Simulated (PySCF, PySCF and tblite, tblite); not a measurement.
# C7H11N: a path driven as pyramidal inversion, and NMR exchange, part 2 of 2

PySCF and tblite. Atoms count from 0. The steps go on from the part before.

## 9. Kinetics and line shapes

The job: settings as JSON, then the geometry in Å.

```
{"job": {"smiles": "C=CC1C=CCCN1", "charge": 0, "mult": 1, "motion": "inversion", "what": "nitrogen in a ring", "atoms": [7], "drives": [{"terms": [["t", [18, 6, 2, 7], 0.3333333333333333], ["t", [6, 2, 18, 7], 0.3333333333333333], ["t", [2, 18, 6, 7], 0.3333333333333333]], "neg": true, "n": 8}], "study": "path", "level": {"kind": "nmr", "xc": "PBE0", "basis": "pcSseg-1"}, "fields": [60, 400, 900], "first": 1, "seed": 549, "kind": "path"}, "charge": 0, "multiplicity": 1}
C      3.148692     0.005178     0.412780
C      1.908789     0.053754     0.859915
C      0.687248     0.081380    -0.011642
C     -0.054845    -1.229058     0.139537
C     -1.363992    -1.296536     0.314952
C     -2.236114    -0.077428     0.351531
C     -1.473961     1.121070    -0.227772
N     -0.133895     1.243397     0.310133
H      3.371443     0.005630    -0.641442
H      3.993567    -0.036475     1.079266
H      1.707398     0.051107     1.924074
H      0.998177     0.183805    -1.062544
H      0.556355    -2.118940     0.093578
H     -1.859001    -2.250862     0.436874
H     -2.528911     0.128432     1.387554
H     -3.152450    -0.256129    -0.215355
H     -1.381132     1.003795    -1.311479
H     -2.009479     2.052636    -0.027232
H     -0.187693     1.344492     1.320558
```

The log of the run:

```text
stationary points (kcal/mol above the start)
  n  kind          group   xTB      DFT    lowest mode
  0  minimum      C1       0.00     0.00      57.6
  1  saddle       C1       5.70     2.51    -615.9
  2  minimum      C1       1.07    -1.88      56.9

GFN2-xTB energies: T/K, barrier G, reaction G (kcal/mol), k forward, k back (1/s)
 150.00     4.45     0.82   1.02e+06   1.62e+07
 200.00     4.44     0.82   5.84e+07   4.57e+08
 250.00     4.43     0.81   6.92e+08   3.54e+09
 298.15     4.43     0.80    3.5e+09   1.36e+10
 350.00     4.44     0.79   1.24e+10   3.87e+10
 400.00     4.45     0.78    3.1e+10   8.31e+10
 500.00     4.49     0.77   1.14e+11   2.46e+11

PBE0/pcSseg-1 + D3(BJ) energies: T/K, barrier G, reaction G (kcal/mol), k forward, k back (1/s)
 150.00     1.26    -2.13   4.53e+10   3.59e+07
 200.00     1.25    -2.13   1.78e+11   8.32e+08
 250.00     1.25    -2.14   4.24e+11   5.71e+09
 298.15     1.24    -2.15    7.6e+11   2.03e+10
 350.00     1.25    -2.16   1.21e+12   5.45e+10
 400.00     1.26    -2.17   1.71e+12   1.12e+11
 500.00     1.30    -2.18   2.81e+12   3.12e+11
```

Barriers by level (kcal/mol; entropies in cal/(mol K)). Zero-point and thermal terms come from xTB in every row. ΔG‡ leaves symmetry out; the rate counts one path; effective ΔG‡, where given, is the barrier that would give that rate by Eyring's equation alone:

```tsv
level	ΔE‡	with zero-point	ΔH‡	ΔS‡	ΔG‡ (298 K)	ΔE of reaction	k at 298 K (1/s)	effective ΔG‡
GFN2-xTB	5.70	4.47	4.46	0.1	4.43	1.07	3.5e+09	4.43
PBE0/pcSseg-1 + D3(BJ)	2.51	1.28	1.27	0.1	1.24	-1.88	7.6e+11	1.24
```

Sites that the driver pairs across this motion, and where their lines would merge (no couplings; faster rotations or exchange between molecules can average them sooner):

```tsv
nucleus	sites: shielding (ppm)	proton frequency (MHz)	spread (Hz)	coalescence (K)	lines at 298 K
1H	H18: 31.75; H18 (end): 30.58	900	1050	not given	–
13C	C1: 37.0; C1 (end): 33.1	900	884	not given	–
13C	C3: 46.2; C3 (end): 48.8	900	603	not given	–
15N	N7: 209.7; N7 (end): 203.1	900	599	not given	–
13C	C0: 64.2; C0 (end): 66.8	900	588	not given	–
1H	H14: 29.75; H14 (end): 29.24	900	457	not given	–
1H	H10: 25.93; H10 (end): 25.52	900	365	not given	–
13C	C2: 122.6; C2 (end): 121.7	900	209	not given	–
```

A dash: the driver gave no coalescence for this row (it judged the minor form too scarce).

Rows that set an atom against itself at the end compare its shielding in the two forms.

## 10. Shieldings, start: BP86/pcSseg-1

The job: settings as JSON, then the geometry in Å.

```
{"job": {"kind": "nmr", "xc": "BP86", "basis": "pcSseg-1", "pop": false}, "charge": 0, "multiplicity": 1}
C      3.148692     0.005178     0.412780
C      1.908789     0.053754     0.859915
C      0.687248     0.081380    -0.011642
C     -0.054845    -1.229058     0.139537
C     -1.363992    -1.296536     0.314952
C     -2.236114    -0.077428     0.351531
C     -1.473961     1.121070    -0.227772
N     -0.133895     1.243397     0.310133
H      3.371443     0.005630    -0.641442
H      3.993567    -0.036475     1.079266
H      1.707398     0.051107     1.924074
H      0.998177     0.183805    -1.062544
H      0.556355    -2.118940     0.093578
H     -1.859001    -2.250862     0.436874
H     -2.528911     0.128432     1.387554
H     -3.152450    -0.256129    -0.215355
H     -1.381132     1.003795    -1.311479
H     -2.009479     2.052636    -0.027232
H     -0.187693     1.344492     1.320558
```

The log of the run:

```text
coarse grid: 15488 points
cycle   1  E = -327.8485211776  dE =  8.347e-01  |g| = 6.163e-01  |ddm| = 3.991e+00
cycle   2  E = -327.7551326945  dE =  9.339e-02  |g| = 8.697e-01  |ddm| = 1.582e+00
cycle   3  E = -327.9516432467  dE = -1.965e-01  |g| = 1.099e-01  |ddm| = 1.040e+00
cycle   4  E = -327.9538268471  dE = -2.184e-03  |g| = 4.402e-02  |ddm| = 1.603e-01
cycle   5  E = -327.9542325299  dE = -4.057e-04  |g| = 1.465e-02  |ddm| = 5.092e-02
cycle   6  E = -327.9542668623  dE = -3.433e-05  |g| = 9.190e-03  |ddm| = 1.778e-02
cycle   7  E = -327.9542888768  dE = -2.201e-05  |g| = 1.564e-03  |ddm| = 8.637e-03
cycle   8  E = -327.9542890437  dE = -1.670e-07  |g| = 6.731e-04  |ddm| = 1.737e-03
final grid: 148544 points
cycle   9  E = -328.0197020120  dE = -7.550e-05  |g| = 5.762e-03  |ddm| = 5.521e-02
cycle  10  E = -328.0196923717  dE =  9.640e-06  |g| = 8.240e-03  |ddm| = 1.308e-02
cycle  11  E = -328.0197103471  dE = -1.798e-05  |g| = 9.355e-04  |ddm| = 8.009e-03
cycle  12  E = -328.0197104979  dE = -1.508e-07  |g| = 5.387e-04  |ddm| = 1.343e-03
cycle  13  E = -328.0197105724  dE = -7.444e-08  |g| = 1.283e-04  |ddm| = 5.458e-04
cycle  14  E = -328.0197105603  dE =  1.213e-08  |g| = 5.026e-05  |ddm| = 1.544e-04
cycle  15  E = -328.0197105764  dE = -1.613e-08  |g| = 2.283e-05  |ddm| = 5.636e-05
cycle  16  E = -328.0197105765  dE = -1.369e-10  |g| = 3.867e-06  |ddm| = 2.163e-05
converged SCF energy = -328.0197105765

GIAO shielding tensors (ppm)
atom      isotropic    diamagn.    paramagn.     s11        s22        s33       span
  0 C       61.863     252.230    -190.367    -43.944     75.403    154.131    198.075
  1 C       33.795     256.151    -222.357    -85.635     48.081    138.938    224.572
  2 C      114.022     243.376    -129.355    102.217    118.257    121.591     19.374
  3 C       42.854     257.176    -214.322    -66.215     52.132    142.644    208.859
  4 C       48.901     254.198    -205.296    -56.021     47.343    155.382    211.404
  5 C      151.057     251.321    -100.264    133.273    152.586    167.313     34.040
  6 C      133.546     245.396    -111.850    116.225    130.079    154.333     38.108
  7 N      200.803     320.429    -119.626    154.887    193.304    254.217     99.330
  8 H       26.183      31.437      -5.253     22.694     25.646     30.211      7.517
  9 H       26.420      27.813      -1.393     23.560     25.588     30.113      6.554
 10 H       25.914      31.830      -5.916     22.853     25.273     29.614      6.761
 11 H       27.620      32.443      -4.823     25.023     26.246     31.590      6.566
 12 H       25.924      32.882      -6.958     23.990     25.603     28.179      4.189
 13 H       25.485      30.976      -5.491     23.580     25.833     27.043      3.463
 14 H       29.677      30.251      -0.574     26.904     27.340     34.789      7.885
 15 H       29.815      29.230       0.585     26.205     27.478     35.763      9.558
 16 H       28.712      30.762      -2.050     24.064     28.033     34.039      9.975
 17 H       28.339      28.923      -0.583     23.225     27.693     34.100     10.875
 18 H       31.677      34.811      -3.135     24.408     31.612     39.010     14.602
```

Run time: 65 s. Hardware: 1 thread of Arm Neoverse N1, shared host; peak memory 0.69 GiB.

In short: HOMO -4.99 eV, LUMO -1.09 eV; dipole 1.10 D.

## 11. Single-point energy, saddle of leg 1: BP86/pcSseg-1

The job: settings as JSON, then the geometry in Å.

```
{"job": {"kind": "sp", "xc": "BP86", "basis": "pcSseg-1", "pop": false}, "charge": 0, "multiplicity": 1}
C      3.080903    -0.067355     0.373074
C      1.791942     0.030017     0.638146
C      0.705315     0.088333    -0.401098
C     -0.038811    -1.221331    -0.357659
C     -1.318385    -1.329282    -0.038122
C     -2.168968    -0.135513     0.265706
C     -1.562722     1.088946    -0.436246
N     -0.170450     1.191934    -0.133794
H      3.449401    -0.104008    -0.639374
H      3.822536    -0.119210     1.152289
H      1.434219     0.066078     1.658531
H      1.176341     0.174987    -1.403311
H      0.558509    -2.089930    -0.595057
H     -1.797322    -2.298428    -0.005803
H     -2.191426     0.035555     1.346056
H     -3.194950    -0.302112    -0.068536
H     -1.715688     0.971976    -1.523154
H     -2.066222     2.003877    -0.119965
H      0.205780     2.015465     0.288317
```

The log of the run:

```text
coarse grid: 15488 points
cycle   1  E = -327.8420103847  dE =  8.750e-01  |g| = 6.278e-01  |ddm| = 4.013e+00
cycle   2  E = -327.7191753667  dE =  1.228e-01  |g| = 9.469e-01  |ddm| = 1.723e+00
cycle   3  E = -327.9467611349  dE = -2.276e-01  |g| = 1.303e-01  |ddm| = 1.214e+00
cycle   4  E = -327.9499716754  dE = -3.211e-03  |g| = 5.372e-02  |ddm| = 1.992e-01
cycle   5  E = -327.9506000209  dE = -6.283e-04  |g| = 1.930e-02  |ddm| = 5.968e-02
cycle   6  E = -327.9506784141  dE = -7.839e-05  |g| = 9.066e-03  |ddm| = 2.181e-02
cycle   7  E = -327.9506975703  dE = -1.916e-05  |g| = 2.083e-03  |ddm| = 9.512e-03
cycle   8  E = -327.9506985041  dE = -9.338e-07  |g| = 8.001e-04  |ddm| = 2.245e-03
final grid: 148544 points
cycle   9  E = -328.0160460785  dE = -7.420e-05  |g| = 6.096e-03  |ddm| = 4.869e-02
cycle  10  E = -328.0160295424  dE =  1.654e-05  |g| = 9.926e-03  |ddm| = 1.571e-02
cycle  11  E = -328.0160550663  dE = -2.552e-05  |g| = 1.936e-03  |ddm| = 1.031e-02
cycle  12  E = -328.0160560319  dE = -9.657e-07  |g| = 4.580e-04  |ddm| = 2.062e-03
cycle  13  E = -328.0160560791  dE = -4.713e-08  |g| = 1.792e-04  |ddm| = 5.648e-04
cycle  14  E = -328.0160560523  dE =  2.682e-08  |g| = 6.221e-05  |ddm| = 2.233e-04
cycle  15  E = -328.0160560531  dE = -8.598e-10  |g| = 2.445e-05  |ddm| = 6.524e-05
converged SCF energy = -328.0160560531
```

It took 43 s on 1 thread of Arm Neoverse N1, shared host; peak memory 0.56 GiB.

Key values: HOMO -4.59 eV, LUMO -1.07 eV; dipole 0.73 D.

## 12. Shieldings, end: BP86/pcSseg-1

The job: settings as JSON, then the geometry in Å.

```
{"job": {"kind": "nmr", "xc": "BP86", "basis": "pcSseg-1", "pop": false}, "charge": 0, "multiplicity": 1}
C      3.114713    -0.069264     0.508147
C      1.870662     0.025604     0.936207
C      0.664324     0.090929     0.042005
C     -0.051280    -1.234406     0.079091
C     -1.357792    -1.344852     0.245118
C     -2.246171    -0.150940     0.399961
C     -1.525297     1.099248    -0.101508
N     -0.216050     1.148124     0.515007
H      3.353673    -0.094677    -0.543306
H      3.948837    -0.131301     1.186306
H      1.638330     0.051890     1.991093
H      0.999312     0.257633    -1.004092
H      0.581769    -2.101113    -0.045165
H     -1.832325    -2.315841     0.277487
H     -2.496458    -0.026122     1.457121
H     -3.178445    -0.296773    -0.150099
H     -1.468960     1.065131    -1.205155
H     -2.078366     1.996964     0.184506
H      0.223644     2.050896     0.369333
```

The log of the run:

```text
coarse grid: 15488 points
cycle   1  E = -327.8504242854  dE =  8.434e-01  |g| = 6.222e-01  |ddm| = 4.008e+00
cycle   2  E = -327.7297651546  dE =  1.207e-01  |g| = 9.350e-01  |ddm| = 1.624e+00
cycle   3  E = -327.9538047510  dE = -2.240e-01  |g| = 1.341e-01  |ddm| = 1.117e+00
cycle   4  E = -327.9571018183  dE = -3.297e-03  |g| = 5.721e-02  |ddm| = 1.849e-01
cycle   5  E = -327.9578190919  dE = -7.173e-04  |g| = 1.999e-02  |ddm| = 6.005e-02
cycle   6  E = -327.9579046346  dE = -8.554e-05  |g| = 8.728e-03  |ddm| = 2.251e-02
cycle   7  E = -327.9579225208  dE = -1.789e-05  |g| = 2.451e-03  |ddm| = 9.179e-03
cycle   8  E = -327.9579239268  dE = -1.406e-06  |g| = 7.541e-04  |ddm| = 2.514e-03
final grid: 148544 points
cycle   9  E = -328.0228967918  dE = -7.178e-05  |g| = 6.041e-03  |ddm| = 5.427e-02
cycle  10  E = -328.0228836743  dE =  1.312e-05  |g| = 9.261e-03  |ddm| = 1.475e-02
cycle  11  E = -328.0229059155  dE = -2.224e-05  |g| = 1.369e-03  |ddm| = 9.416e-03
cycle  12  E = -328.0229062828  dE = -3.673e-07  |g| = 5.014e-04  |ddm| = 1.678e-03
cycle  13  E = -328.0229063435  dE = -6.067e-08  |g| = 1.495e-04  |ddm| = 5.158e-04
cycle  14  E = -328.0229063368  dE =  6.693e-09  |g| = 5.340e-05  |ddm| = 1.757e-04
cycle  15  E = -328.0229063373  dE = -5.626e-10  |g| = 2.533e-05  |ddm| = 6.456e-05
converged SCF energy = -328.0229063373

GIAO shielding tensors (ppm)
atom      isotropic    diamagn.    paramagn.     s11        s22        s33       span
  0 C       64.597     253.427    -188.830    -41.347     77.996    157.142    198.490
  1 C       30.108     253.232    -223.125    -89.285     43.814    135.794    225.080
  2 C      113.135     244.535    -131.400     91.579    117.792    130.034     38.455
  3 C       45.888     255.335    -209.447    -59.318     59.899    137.083    196.402
  4 C       49.611     253.583    -203.973    -54.221     46.829    156.224    210.445
  5 C      150.136     248.531     -98.395    138.235    151.687    160.487     22.252
  6 C      133.561     246.489    -112.927    113.222    132.717    154.744     41.522
  7 N      193.261     319.284    -126.023    177.224    193.894    208.666     31.442
  8 H       26.304      31.985      -5.681     22.874     25.672     30.367      7.493
  9 H       26.532      27.974      -1.442     23.676     25.696     30.223      6.548
 10 H       25.542      31.503      -5.961     22.634     24.882     29.109      6.475
 11 H       27.420      32.723      -5.304     24.708     25.952     31.599      6.891
 12 H       26.085      32.416      -6.330     24.504     25.539     28.214      3.710
 13 H       25.620      30.555      -4.935     23.795     26.002     27.065      3.270
 14 H       29.156      29.043       0.113     26.170     26.687     34.612      8.441
 15 H       29.789      28.684       1.104     25.755     27.669     35.942     10.187
 16 H       28.495      30.811      -2.316     23.657     27.467     34.362     10.704
 17 H       28.476      28.959      -0.483     24.318     27.241     33.868      9.550
 18 H       30.455      33.557      -3.102     22.435     30.379     38.550     16.115
```

Wall time 61 s (1 thread of Arm Neoverse N1, shared host); peak memory 0.69 GiB.

In short: HOMO -5.20 eV, LUMO -1.04 eV; dipole 0.99 D.

## 13. Second level: BP86/pcSseg-1 + D3(BJ)

The job, as its differences from that of step 9:

```diff
@@ -1,2 +1,2 @@
-{"job": {"smiles": "C=CC1C=CCCN1", "charge": 0, "mult": 1, "motion": "inversion", "what": "nitrogen in a ring", "atoms": [7], "drives": [{"terms": [["t", [18, 6, 2, 7], 0.3333333333333333], ["t", [6, 2, 18, 7], 0.3333333333333333], ["t", [2, 18, 6, 7], 0.3333333333333333]], "neg": true, "n": 8}], "study": "path", "level": {"kind": "nmr", "xc": "PBE0", "basis": "pcSseg-1"}, "fields": [60, 400, 900], "first": 1, "seed": 549, "kind": "path"}, "charge": 0, "multiplicity": 1}
+{"job": {"smiles": "C=CC1C=CCCN1", "charge": 0, "mult": 1, "motion": "inversion", "what": "nitrogen in a ring", "atoms": [7], "drives": [{"terms": [["t", [18, 6, 2, 7], 0.3333333333333333], ["t", [6, 2, 18, 7], 0.3333333333333333], ["t", [2, 18, 6, 7], 0.3333333333333333]], "neg": true, "n": 8}], "study": "path", "level": {"kind": "nmr", "xc": "BP86", "basis": "pcSseg-1", "wide": true}, "fields": [60, 400, 900], "first": 1, "seed": 549, "kind": "pathvar"}, "charge": 0, "multiplicity": 1}
 C      3.148692     0.005178     0.412780
```

The log of the run:

```text
stationary points (kcal/mol above the start)
  n  kind          group   xTB      DFT    lowest mode
  0  minimum      C1       0.00     0.00      57.6
  1  saddle       C1       5.70     2.34    -615.9
  2  minimum      C1       1.07    -1.88      56.9

GFN2-xTB energies: T/K, barrier G, reaction G (kcal/mol), k forward, k back (1/s)
 150.00     4.45     0.82   1.02e+06   1.62e+07
 200.00     4.44     0.82   5.84e+07   4.57e+08
 250.00     4.43     0.81   6.92e+08   3.54e+09
 298.15     4.43     0.80    3.5e+09   1.36e+10
 350.00     4.44     0.79   1.24e+10   3.87e+10
 400.00     4.45     0.78    3.1e+10   8.31e+10
 500.00     4.49     0.77   1.14e+11   2.46e+11

PBE0/pcSseg-1 + D3(BJ) energies: T/K, barrier G, reaction G (kcal/mol), k forward, k back (1/s)
 150.00     1.26    -2.13   4.53e+10   3.59e+07
 200.00     1.25    -2.13   1.78e+11   8.32e+08
 250.00     1.25    -2.14   4.24e+11   5.71e+09
 298.15     1.24    -2.15    7.6e+11   2.03e+10
 350.00     1.25    -2.16   1.21e+12   5.45e+10
 400.00     1.26    -2.17   1.71e+12   1.12e+11
 500.00     1.30    -2.18   2.81e+12   3.12e+11

BP86/pcSseg-1 + D3(BJ) energies: T/K, barrier G, reaction G (kcal/mol), k forward, k back (1/s)
 150.00     1.09    -2.13   7.99e+10   6.21e+07
 200.00     1.08    -2.14   2.73e+11   1.25e+09
 250.00     1.08    -2.15   5.96e+11   7.93e+09
 298.15     1.08    -2.15   1.01e+12   2.67e+10
 350.00     1.08    -2.16   1.55e+12    6.9e+10
 400.00     1.09    -2.17   2.12e+12   1.38e+11
 500.00     1.13    -2.19   3.33e+12   3.68e+11
```

Hardware: 1 thread of Arm Neoverse N1, shared host.

Barriers by level (kcal/mol; entropies in cal/(mol K)). Zero-point and thermal terms come from xTB in every row. ΔG‡ leaves symmetry out; the rate counts one path; effective ΔG‡, where given, is the barrier that would give that rate by Eyring's equation alone:

```tsv
level	ΔE‡	with zero-point	ΔH‡	ΔS‡	ΔG‡ (298 K)	ΔE of reaction	k at 298 K (1/s)	effective ΔG‡
GFN2-xTB	5.70	4.47	4.46	0.1	4.43	1.07	3.5e+09	4.43
PBE0/pcSseg-1 + D3(BJ)	2.51	1.28	1.27	0.1	1.24	-1.88	7.6e+11	1.24
BP86/pcSseg-1 + D3(BJ)	2.34	1.11	1.10	0.1	1.08	-1.88	1e+12	1.08
```

## 14. Outcome

This closing draws on all 2 parts.

| quantity | value |
| --- | --- |
| barrier (PBE0/pcSseg-1 + D3(BJ)) | ΔE‡ 2.5, ΔG‡(298 K) 1.2 kcal/mol |
| barrier (GFN2-xTB) | ΔE‡ 5.7 kcal/mol |
| rate at 298 K | 7.6e+11 s⁻¹ |
| end of the path | -1.9 kcal/mol from the start |

The barrier is 2.5 kcal/mol at the DFT level (xTB: 5.7); with thermal terms and the count of paths the DFT value gives a rate of 7.6e+11 s⁻¹ at 298 K. An error of 1.4 kcal/mol changes that rate tenfold. BP86/pcSseg-1 + D3(BJ) moves the barrier from 2.5 to 2.3 kcal/mol.
